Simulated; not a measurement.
# MnH2O2: the cost of one run

Program: an electronic-structure code. Level of theory: DFT PBE+U, scalar-relativistic, plane waves, PAW. These are calculated values, not measurements.

## 1. The structure to begin with

The structure is trigonal, space group P-3m1 (No. 164). The conventional cell has a = 3.250 Å, b = 3.250 Å, c = 4.480 Å, α = 90.00°, β = 90.00°, γ = 120.00°. Mn (site symmetry -3m) has 6 O at 2.13 Å in its first shell of neighbours. H (site symmetry 3m) has 1 O at 0.99 Å in its first shell of neighbours. O (site symmetry 3m) has 1 H at 0.99 Å in its first shell of neighbours.

Coordinates:

```xyz
5
Lattice="3.2500 0.0000 0.0000 -1.6250 2.8146 0.0000 0.0000 0.0000 4.4800" Properties=species:S:1:pos:R:3 pbc="T T T"
Mn    0.0000    0.0000    0.0000
H     0.0000    1.8764    1.9981
H     1.6250    0.9382    2.4819
O     0.0000    1.8764    1.0125
O     1.6250    0.9382    3.4675
```

The structure comes from the Crystallography Open Database.

## 2. Ground state at the listed geometry

input.yaml reads:

```yaml
crystal:
  lattice:
    - [3.25, 0.0, 0.0]
    - [-1.625, 2.8145825623, 0.0]
    - [0.0, 0.0, 4.48]
  atoms:
    - { symbol: Mn, position: [0.0, 0.0, 0.0], spin: 4.0 }
    - { symbol: H, position: [0.3333333333, 0.6666666667, 0.446] }
    - { symbol: H, position: [0.6666666667, 0.3333333333, 0.554] }
    - { symbol: O, position: [0.3333333333, 0.6666666667, 0.226] }
    - { symbol: O, position: [0.6666666667, 0.3333333333, 0.774] }
magnetization:
  spin_polarized: true
basis:
  ecutwfc: 420
  fft_grid_basis: typed
kpoints:
  mp_grid: { grid: [9, 9, 6] }
hamiltonian:
  xc: pbe
  hubbard: { sites: [{ species: Mn, l: d, u_eff: 3.9 }] }
  pseudopotentials: { kind: paw }
scf:
  occupations: { method: gaussian, width: 0.05 }
output:
  forces: true
  stress: true
  eigenvalues: true
  bader: true
  write_density: true
  volumetric_format: npy
  populations: true
  elf: true
```

Launch:

```console
> dft run input.yaml --threads 2 --pin off --max-ram 4096MiB --backend cpu --events-out ev --progress --plain --runs-dir out
```

What time and memory should one allow on 2 threads of Intel Xeon at 2.70GHz, shared host?

About 37 s, with a peak of 0.45 GiB.
